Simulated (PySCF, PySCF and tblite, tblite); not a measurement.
# C₁₂H₉F₃: telling isomers apart by computed NMR, part 3 of 4

PySCF and tblite. Atoms count from 0. The steps go on from the part before.

## 12. Shieldings, isomer D, conformer 1: PBE0/6-31G*

Job settings and geometry (Å):

```
{"job": {"xc": "PBE0", "basis": "6-31G*", "kind": "nmr", "pop": false}, "charge": 0, "multiplicity": 1}
C      3.168857    -1.166484    -0.799330
C      2.006932    -0.316654    -0.392630
C      2.224242     1.037232    -0.066387
C      1.188566     1.840866     0.309634
C     -0.128964     1.340195     0.378771
C     -1.208979     2.159472     0.762028
C     -2.480698     1.662700     0.823238
C     -2.726137     0.321865     0.502771
C     -1.695051    -0.502149     0.126138
C     -1.989772    -1.935856    -0.209985
F     -1.637328    -2.265616    -1.469155
F     -3.291732    -2.242355    -0.106742
F     -1.345346    -2.806725     0.593351
C     -0.360197    -0.023592     0.051056
C      0.735248    -0.825893    -0.329880
H      3.650740    -0.747833    -1.682244
H      3.909873    -1.198130    -0.001314
H      2.852078    -2.181602    -1.022342
H      3.229105     1.431047    -0.118251
H      1.359870     2.877606     0.560869
H     -1.011116     3.192992     1.006957
H     -3.305906     2.292691     1.116897
H     -3.733928    -0.060733     0.553711
H      0.577908    -1.863282    -0.579607
```

What it wrote:

```text
coarse grid: 21872 points
cycle   1  E = -761.3266747794  dE =  2.946e+00  |g| = 9.631e-01  |ddm| = 5.402e+00
cycle   2  E = -761.1707902891  dE =  1.559e-01  |g| = 1.393e+00  |ddm| = 1.741e+00
cycle   3  E = -761.5010624401  dE = -3.303e-01  |g| = 1.387e-01  |ddm| = 1.085e+00
cycle   4  E = -761.5049148165  dE = -3.852e-03  |g| = 7.106e-02  |ddm| = 2.360e-01
cycle   5  E = -761.5061650539  dE = -1.250e-03  |g| = 2.508e-02  |ddm| = 9.969e-02
cycle   6  E = -761.5063332424  dE = -1.682e-04  |g| = 4.215e-03  |ddm| = 3.009e-02
cycle   7  E = -761.5063372449  dE = -4.002e-06  |g| = 1.608e-03  |ddm| = 5.982e-03
final grid: 217656 points
cycle   8  E = -761.4192273962  dE = -6.757e-05  |g| = 9.472e-03  |ddm| = 5.437e-02
cycle   9  E = -761.4192207893  dE =  6.607e-06  |g| = 1.153e-02  |ddm| = 2.188e-02
cycle  10  E = -761.4192494020  dE = -2.861e-05  |g| = 1.741e-03  |ddm| = 1.191e-02
cycle  11  E = -761.4192500966  dE = -6.946e-07  |g| = 4.476e-04  |ddm| = 2.208e-03
cycle  12  E = -761.4192501446  dE = -4.800e-08  |g| = 1.725e-04  |ddm| = 6.572e-04
cycle  13  E = -761.4192501513  dE = -6.697e-09  |g| = 3.886e-05  |ddm| = 2.010e-04
cycle  14  E = -761.4192501517  dE = -3.340e-10  |g| = 1.513e-05  |ddm| = 5.835e-05
converged SCF energy = -761.4192501517

GIAO shielding tensors (ppm)
atom      isotropic    diamagn.    paramagn.     s11        s22        s33       span
  0 C      172.518     252.072     -79.553    152.045    169.352    196.158     44.113
  1 C       64.193     253.133    -188.940    -25.555     33.252    184.883    210.438
  2 C       73.502     260.522    -187.020    -18.292     62.088    176.710    195.002
  3 C       72.299     263.010    -190.712    -16.847     64.120    169.623    186.471
  4 C       71.519     254.752    -183.232      4.613      5.958    203.986    199.373
  5 C       69.104     262.624    -193.521    -21.402     57.584    171.129    192.531
  6 C       77.982     258.253    -180.271    -14.926     62.859    186.013    200.938
  7 C       75.456     259.923    -184.467    -16.472     56.084    186.757    203.230
  8 C       74.180     260.974    -186.794     -3.611     62.686    163.466    167.077
  9 C       69.185     245.853    -176.668     64.113     65.946     77.497     13.384
 10 F      260.767     478.646    -217.879    185.329    260.052    336.919    151.590
 11 F      283.920     467.758    -183.839    211.139    280.749    359.872    148.733
 12 F      260.320     478.456    -218.135    184.563    259.388    337.009    152.446
 13 C       72.671     256.844    -184.173      3.519     13.513    200.982    197.462
 14 C       75.760     268.683    -192.924     -9.546     68.389    168.436    177.983
 15 H       29.601      29.452       0.148     24.755     28.586     35.461     10.706
 16 H       29.596      29.445       0.150     24.754     28.574     35.459     10.705
 17 H       30.111      30.363      -0.252     24.319     31.026     34.989     10.670
 18 H       24.735      29.983      -5.248     19.820     24.914     29.470      9.649
 19 H       24.479      30.626      -6.147     19.213     25.377     28.847      9.634
 20 H       24.394      30.146      -5.752     19.344     25.078     28.760      9.416
 21 H       24.799      27.124      -2.325     20.016     26.447     27.933      7.917
 22 H       24.439      28.912      -4.473     18.744     24.253     30.320     11.575
 23 H       24.050      36.050     -12.000     16.952     22.311     32.889     15.937
```

Run time: 61 s. Hardware: 1 thread of Arm Neoverse V1, shared host; peak memory 1.2 GiB.

In short: HOMO -6.39 eV, LUMO -1.25 eV; dipole 2.71 D.

## 13. The ensemble, isomer D: properties at PBE0/6-31G*

Job settings and geometry (Å):

```
{"job": {"study": "conf", "smiles": "Cc1ccc2cccc(C(F)(F)F)c2c1", "search": {"seed": 5379, "n_embed": 45, "ff_keep": 10, "window": 2.5, "nmax": 2, "temps": [250, 298.15, 350], "t_ref": 298.15, "order": 0.0005}, "level": {"nmr": {"xc": "PBE0", "basis": "6-31G*"}}, "kind": "conf"}, "charge": 0, "multiplicity": 1}
C      3.168857    -1.166484    -0.799330
C      2.006932    -0.316654    -0.392630
C      2.224242     1.037232    -0.066387
C      1.188566     1.840866     0.309634
C     -0.128964     1.340195     0.378771
C     -1.208979     2.159472     0.762028
C     -2.480698     1.662700     0.823238
C     -2.726137     0.321865     0.502771
C     -1.695051    -0.502149     0.126138
C     -1.989772    -1.935856    -0.209985
F     -1.637328    -2.265616    -1.469155
F     -3.291732    -2.242355    -0.106742
F     -1.345346    -2.806725     0.593351
C     -0.360197    -0.023592     0.051056
C      0.735248    -0.825893    -0.329880
H      3.650740    -0.747833    -1.682244
H      3.909873    -1.198130    -0.001314
H      2.852078    -2.181602    -1.022342
H      3.229105     1.431047    -0.118251
H      1.359870     2.877606     0.560869
H     -1.011116     3.192992     1.006957
H     -3.305906     2.292691     1.116897
H     -3.733928    -0.060733     0.553711
H      0.577908    -1.863282    -0.579607
```

What it wrote:

```text
conformer  sym    E(xTB)   E(DFT)   G(298.15 K)  weight  dipole/D
    1     Cs      0.000    0.000    0.000   1.0000    2.706

mean shielding (ppm) by class
class atoms           250 K   298.15 K      350 K
  0 C  0            172.518    172.518    172.518
  1 C  1             64.193     64.193     64.193
  2 C  2             73.502     73.502     73.502
  3 C  3             72.299     72.299     72.299
  4 C  4             71.519     71.519     71.519
  5 C  5             69.104     69.104     69.104
  6 C  6             77.982     77.982     77.982
  7 C  7             75.456     75.456     75.456
  8 C  8              74.18      74.18      74.18
  9 C  9             69.186     69.186     69.186
 10 F  10,11,12     268.336    268.336    268.336
 11 C  13            72.671     72.671     72.671
 12 C  14             75.76      75.76      75.76
 13 H  15,16,17      29.769     29.769     29.769
 14 H  18            24.735     24.735     24.735
 15 H  19            24.479     24.479     24.479
 16 H  20            24.394     24.394     24.394
 17 H  21            24.799     24.799     24.799
 18 H  22            24.439     24.439     24.439
 19 H  23             24.05      24.05      24.05
```

The search (ETKDG and KDG, MMFF94s, GFN2-xTB) embedded 45 structures, kept 1 distinct ones after the force field and 1 after xTB; 1 was carried on (window 2.5 kcal/mol at the search's own energies). Energies: PBE0/6-31G* with D3(BJ).

The conformers at 298 K:

```tsv
no.	group	mirror pair	ΔE xTB	ΔE DFT	ΔG	weight (%)	μ (D)	A, B, C (GHz)
1	Cs	no	0.00	0.00	0.00	100.0	2.71	0.88, 0.54, 0.35
```

Energies in kcal/mol. ΔG holds xTB vibrations and rotation, symmetry numbers and mirror pairs.

Shifts against references run at the same level ($^{19}$F CFCl3 192.5, $^{1}$H TMS 32.41, $^{13}$C TMS 196.4 ppm of shielding), by class of atoms, at 298 K:

```tsv
atoms	environment	average
C1	substituted aromatic carbon	132.2
C5	aromatic CH	127.3
C9	CF3 carbon	127.2
C4	ring-fusion aromatic carbon	124.9
C3	aromatic CH	124.1
C13	ring-fusion aromatic carbon	123.7
C2	aromatic CH	122.9
C8	substituted aromatic carbon	122.2
C7	aromatic CH	120.9
C14	aromatic CH	120.6
C6	aromatic CH	118.4
C0	methyl carbon on an aromatic ring	23.9
H23	hydrogen on an aromatic CH	8.36
H20	hydrogen on an aromatic CH	8.02
H22	hydrogen on an aromatic CH	7.97
H19	hydrogen on an aromatic CH	7.93
H18	hydrogen on an aromatic CH	7.68
H21	hydrogen on an aromatic CH	7.61
H15, H16, H17	hydrogen on a methyl carbon on an aromatic ring	2.64
F10, F11, F12	fluorine of a CF3 group	-75.8
```

Effective distances for nuclear Overhauser effects, ⟨r⁻⁶⟩^(−1/6) over all pairs of two classes (Å): H19···H20 2.43; H18···H19 2.46; H21···H22 2.46; H20···H21 2.47; H15···H23 2.73; H15···H18 2.87.

## 14. GFN2-xTB relaxation, isomer E, conformer 1

Job settings and geometry (Å):

```
{"job": {"xc": "GFN2-xTB", "basis": "xTB", "kind": "relax"}, "charge": 0, "multiplicity": 1}
C      3.217100    -0.213500    -0.112400
C      1.719900    -0.445800    -0.019300
C      1.302900    -1.768400     0.212700
C     -0.061300    -2.057300     0.306300
C     -1.028700    -1.064700     0.212700
C     -2.392300    -1.400000     0.313800
C     -3.378100    -0.424700     0.208800
C     -3.014400     0.898400     0.000100
C     -1.666300     1.238000    -0.115600
C     -0.637300     0.279500    -0.012100
C      0.761500     0.587300    -0.126800
C      1.169400     2.030500    -0.361200
F      2.508400     2.261200    -0.446500
F      0.656300     2.539700    -1.521200
F      0.743800     2.875900     0.632800
H      3.537700     0.469400     0.692300
H      3.777900    -1.136900     0.007900
H      3.460700     0.192900    -1.094500
H      2.014100    -2.572400     0.306800
H     -0.348000    -3.097500     0.491200
H     -2.690400    -2.425100     0.491000
H     -4.427000    -0.701600     0.302200
H     -3.780700     1.668200    -0.074300
H     -1.456900     2.286500    -0.287200
```

What it wrote:

```text
step      E/eV     max force
  0   -1210.52230    2.002
  1   -1210.62467    0.851
  2   -1210.64891    0.334
  3   -1210.66420    0.259
  4   -1210.67856    0.309
  5   -1210.68681    0.254
  6   -1210.69302    0.157
  7   -1210.69677    0.173
  8   -1210.69926    0.136
  9   -1210.70090    0.129
 10   -1210.70237    0.096
 11   -1210.70365    0.086
 12   -1210.70465    0.069
 13   -1210.70542    0.068
 14   -1210.70609    0.065
 15   -1210.70670    0.072
 16   -1210.70718    0.049
 17   -1210.70749    0.033
 18   -1210.70749    0.033
 19   -1210.70760    0.026
 20   -1210.70776    0.017
 21   -1210.70780    0.016
 22   -1210.70788    0.021
 23   -1210.70793    0.018
 24   -1210.70797    0.015
 25   -1210.70800    0.012
 26   -1210.70803    0.016
 27   -1210.70805    0.011
 28   -1210.70807    0.011
 29   -1210.70808    0.010
 30   -1210.70810    0.008
 31   -1210.70811    0.008
 32   -1210.70812    0.005
 33   -1210.70812    0.006
 34   -1210.70813    0.005
 35   -1210.70813    0.004
 36   -1210.70813    0.003
```

The energy fell by 0.186 eV, and the atoms moved 0.05 Å (root mean square).

## 15. Shieldings, isomer E, conformer 1: PBE0/6-31G*

Job settings and geometry (Å):

```
{"job": {"xc": "PBE0", "basis": "6-31G*", "kind": "nmr", "pop": false}, "charge": 0, "multiplicity": 1}
C      3.198382    -0.212993    -0.108086
C      1.719552    -0.433199    -0.009532
C      1.281166    -1.755579     0.210625
C     -0.039666    -2.069616     0.316405
C     -1.027065    -1.071299     0.208237
C     -2.396115    -1.388356     0.317206
C     -3.349697    -0.416474     0.212482
C     -2.962335     0.911870    -0.006788
C     -1.641565     1.251612    -0.117712
C     -0.626849     0.273768    -0.013936
C      0.767708     0.562757    -0.119122
C      1.127348     2.006686    -0.354806
F      2.434112     2.281919    -0.451865
F      0.589390     2.484899    -1.498262
F      0.679799     2.810878     0.634338
H      3.546871     0.472144     0.662369
H      3.721920    -1.157971     0.011968
H      3.470368     0.209132    -1.073638
H      2.026694    -2.532066     0.295901
H     -0.348655    -3.091031     0.485124
H     -2.672142    -2.419244     0.485767
H     -4.397610    -0.662086     0.296778
H     -3.718661     1.677931    -0.089204
H     -1.394686     2.286081    -0.286694
```

What it wrote:

```text
coarse grid: 21872 points
cycle   1  E = -761.3182223808  dE =  2.951e+00  |g| = 9.650e-01  |ddm| = 5.400e+00
cycle   2  E = -761.1555219352  dE =  1.627e-01  |g| = 1.407e+00  |ddm| = 1.786e+00
cycle   3  E = -761.4931997036  dE = -3.377e-01  |g| = 1.466e-01  |ddm| = 1.127e+00
cycle   4  E = -761.4976561291  dE = -4.456e-03  |g| = 7.292e-02  |ddm| = 2.522e-01
cycle   5  E = -761.4989840901  dE = -1.328e-03  |g| = 2.587e-02  |ddm| = 1.026e-01
cycle   6  E = -761.4991618756  dE = -1.778e-04  |g| = 4.178e-03  |ddm| = 3.069e-02
cycle   7  E = -761.4991658428  dE = -3.967e-06  |g| = 1.709e-03  |ddm| = 6.070e-03
final grid: 217656 points
cycle   8  E = -761.4118292724  dE = -7.422e-05  |g| = 9.550e-03  |ddm| = 6.150e-02
cycle   9  E = -761.4118207903  dE =  8.482e-06  |g| = 1.177e-02  |ddm| = 2.341e-02
cycle  10  E = -761.4118523487  dE = -3.156e-05  |g| = 1.881e-03  |ddm| = 1.335e-02
cycle  11  E = -761.4118532032  dE = -8.544e-07  |g| = 4.286e-04  |ddm| = 2.260e-03
cycle  12  E = -761.4118532473  dE = -4.411e-08  |g| = 1.691e-04  |ddm| = 6.123e-04
cycle  13  E = -761.4118532537  dE = -6.416e-09  |g| = 4.097e-05  |ddm| = 2.055e-04
cycle  14  E = -761.4118532541  dE = -3.815e-10  |g| = 1.697e-05  |ddm| = 6.310e-05
converged SCF energy = -761.4118532541

GIAO shielding tensors (ppm)
atom      isotropic    diamagn.    paramagn.     s11        s22        s33       span
  0 C      172.059     251.081     -79.022    153.412    173.142    189.621     36.210
  1 C       65.564     254.211    -188.647    -15.287     27.827    184.152    199.438
  2 C       71.697     261.154    -189.457    -17.272     70.220    162.142    179.414
  3 C       68.771     263.763    -194.992    -21.010     58.974    168.348    189.358
  4 C       71.080     254.659    -183.579      2.786      6.640    203.813    201.026
  5 C       72.707     262.257    -189.550    -17.221     64.301    171.039    188.260
  6 C       76.064     257.377    -181.313    -18.925     60.220    186.897    205.822
  7 C       73.882     257.913    -184.031    -23.142     59.438    185.350    208.493
  8 C       75.102     264.337    -189.235    -14.940     56.581    183.665    198.605
  9 C       71.701     256.199    -184.498      2.088     11.741    201.274    199.186
 10 C       76.462     265.128    -188.666      2.838     66.672    159.875    157.037
 11 C       67.500     246.516    -179.016     60.056     65.652     76.791     16.734
 12 F      272.215     471.223    -199.009    214.346    275.672    326.626    112.280
 13 F      250.379     477.246    -226.867    177.134    243.571    330.431    153.298
 14 F      250.425     477.252    -226.827    177.200    243.691    330.384    153.184
 15 H       29.291      30.222      -0.932     23.347     30.422     34.103     10.756
 16 H       30.346      29.723       0.623     24.311     30.593     36.133     11.821
 17 H       29.291      30.223      -0.932     23.347     30.425     34.101     10.754
 18 H       24.980      30.968      -5.988     19.934     25.311     29.695      9.762
 19 H       24.478      30.923      -6.445     19.430     25.162     28.842      9.412
 20 H       24.517      30.068      -5.551     19.410     25.243     28.897      9.488
 21 H       24.735      26.517      -1.781     20.280     26.089     27.837      7.557
 22 H       24.603      28.107      -3.504     19.858     25.406     28.546      8.688
 23 H       23.752      33.254      -9.502     16.826     22.449     31.981     15.155
```

Run time: 61 s. Hardware: 1 thread of Arm Neoverse V1, shared host; peak memory 1.2 GiB.

This run: HOMO -6.38 eV, LUMO -1.30 eV; dipole 2.41 D.

## 16. The ensemble, isomer E: properties at PBE0/6-31G*

Job settings and geometry (Å):

```
{"job": {"study": "conf", "smiles": "Cc1ccc2ccccc2c1C(F)(F)F", "search": {"seed": 5379, "n_embed": 45, "ff_keep": 10, "window": 2.5, "nmax": 2, "temps": [250, 298.15, 350], "t_ref": 298.15, "order": 0.0005}, "level": {"nmr": {"xc": "PBE0", "basis": "6-31G*"}}, "kind": "conf"}, "charge": 0, "multiplicity": 1}
C      3.198382    -0.212993    -0.108086
C      1.719552    -0.433199    -0.009532
C      1.281166    -1.755579     0.210625
C     -0.039666    -2.069616     0.316405
C     -1.027065    -1.071299     0.208237
C     -2.396115    -1.388356     0.317206
C     -3.349697    -0.416474     0.212482
C     -2.962335     0.911870    -0.006788
C     -1.641565     1.251612    -0.117712
C     -0.626849     0.273768    -0.013936
C      0.767708     0.562757    -0.119122
C      1.127348     2.006686    -0.354806
F      2.434112     2.281919    -0.451865
F      0.589390     2.484899    -1.498262
F      0.679799     2.810878     0.634338
H      3.546871     0.472144     0.662369
H      3.721920    -1.157971     0.011968
H      3.470368     0.209132    -1.073638
H      2.026694    -2.532066     0.295901
H     -0.348655    -3.091031     0.485124
H     -2.672142    -2.419244     0.485767
H     -4.397610    -0.662086     0.296778
H     -3.718661     1.677931    -0.089204
H     -1.394686     2.286081    -0.286694
```

What it wrote:

```text
conformer  sym    E(xTB)   E(DFT)   G(298.15 K)  weight  dipole/D
    1     Cs      0.000    0.000    0.000   1.0000    2.405

mean shielding (ppm) by class
class atoms           250 K   298.15 K      350 K
  0 C  0            172.059    172.059    172.059
  1 C  1             65.564     65.564     65.564
  2 C  2             71.697     71.697     71.697
  3 C  3             68.771     68.771     68.771
  4 C  4              71.08      71.08      71.08
  5 C  5             72.707     72.707     72.707
  6 C  6             76.064     76.064     76.064
  7 C  7             73.882     73.882     73.882
  8 C  8             75.102     75.102     75.102
  9 C  9             71.701     71.701     71.701
 10 C  10            76.462     76.462     76.462
 11 C  11            67.499     67.499     67.499
 12 F  12,13,14     257.673    257.673    257.673
 13 H  15,16,17      29.643     29.643     29.643
 14 H  18             24.98      24.98      24.98
 15 H  19            24.478     24.478     24.478
 16 H  20            24.517     24.517     24.517
 17 H  21            24.735     24.735     24.735
 18 H  22            24.603     24.603     24.603
 19 H  23            23.752     23.752     23.752
```

The search (ETKDG and KDG, MMFF94s, GFN2-xTB) embedded 45 structures, kept 1 distinct ones after the force field and 1 after xTB; 1 was carried on (window 2.5 kcal/mol at the search's own energies). Energies: PBE0/6-31G* with D3(BJ).

The conformers at 298 K:

```tsv
no.	group	mirror pair	ΔE xTB	ΔE DFT	ΔG	weight (%)	μ (D)	A, B, C (GHz)
1	Cs	no	0.00	0.00	0.00	100.0	2.40	0.96, 0.56, 0.38
```

Energies in kcal/mol. ΔG holds xTB vibrations and rotation, symmetry numbers and mirror pairs.

Shifts against references run at the same level ($^{19}$F CFCl3 192.5, $^{1}$H TMS 32.41, $^{13}$C TMS 196.4 ppm of shielding), by class of atoms, at 298 K:

```tsv
atoms	environment	average
C1	substituted aromatic carbon	130.8
C11	CF3 carbon	128.9
C3	aromatic CH	127.6
C4	ring-fusion aromatic carbon	125.3
C2	aromatic CH	124.7
C9	ring-fusion aromatic carbon	124.7
C5	aromatic CH	123.7
C7	aromatic CH	122.5
C8	aromatic CH	121.3
C6	aromatic CH	120.3
C10	substituted aromatic carbon	119.9
C0	methyl carbon on an aromatic ring	24.3
H23	hydrogen on an aromatic CH	8.66
H19	hydrogen on an aromatic CH	7.93
H20	hydrogen on an aromatic CH	7.89
H22	hydrogen on an aromatic CH	7.81
H21	hydrogen on an aromatic CH	7.68
H18	hydrogen on an aromatic CH	7.43
H15, H16, H17	hydrogen on a methyl carbon on an aromatic ring	2.77
F12, F13, F14	fluorine of a CF3 group	-65.1
```

Effective distances for nuclear Overhauser effects, ⟨r⁻⁶⟩^(−1/6) over all pairs of two classes (Å): H22···H23 2.41; H19···H20 2.42; H18···H19 2.45; H20···H21 2.47; H21···H22 2.47; H15···H18 2.58.

[end of part 3 of 4]
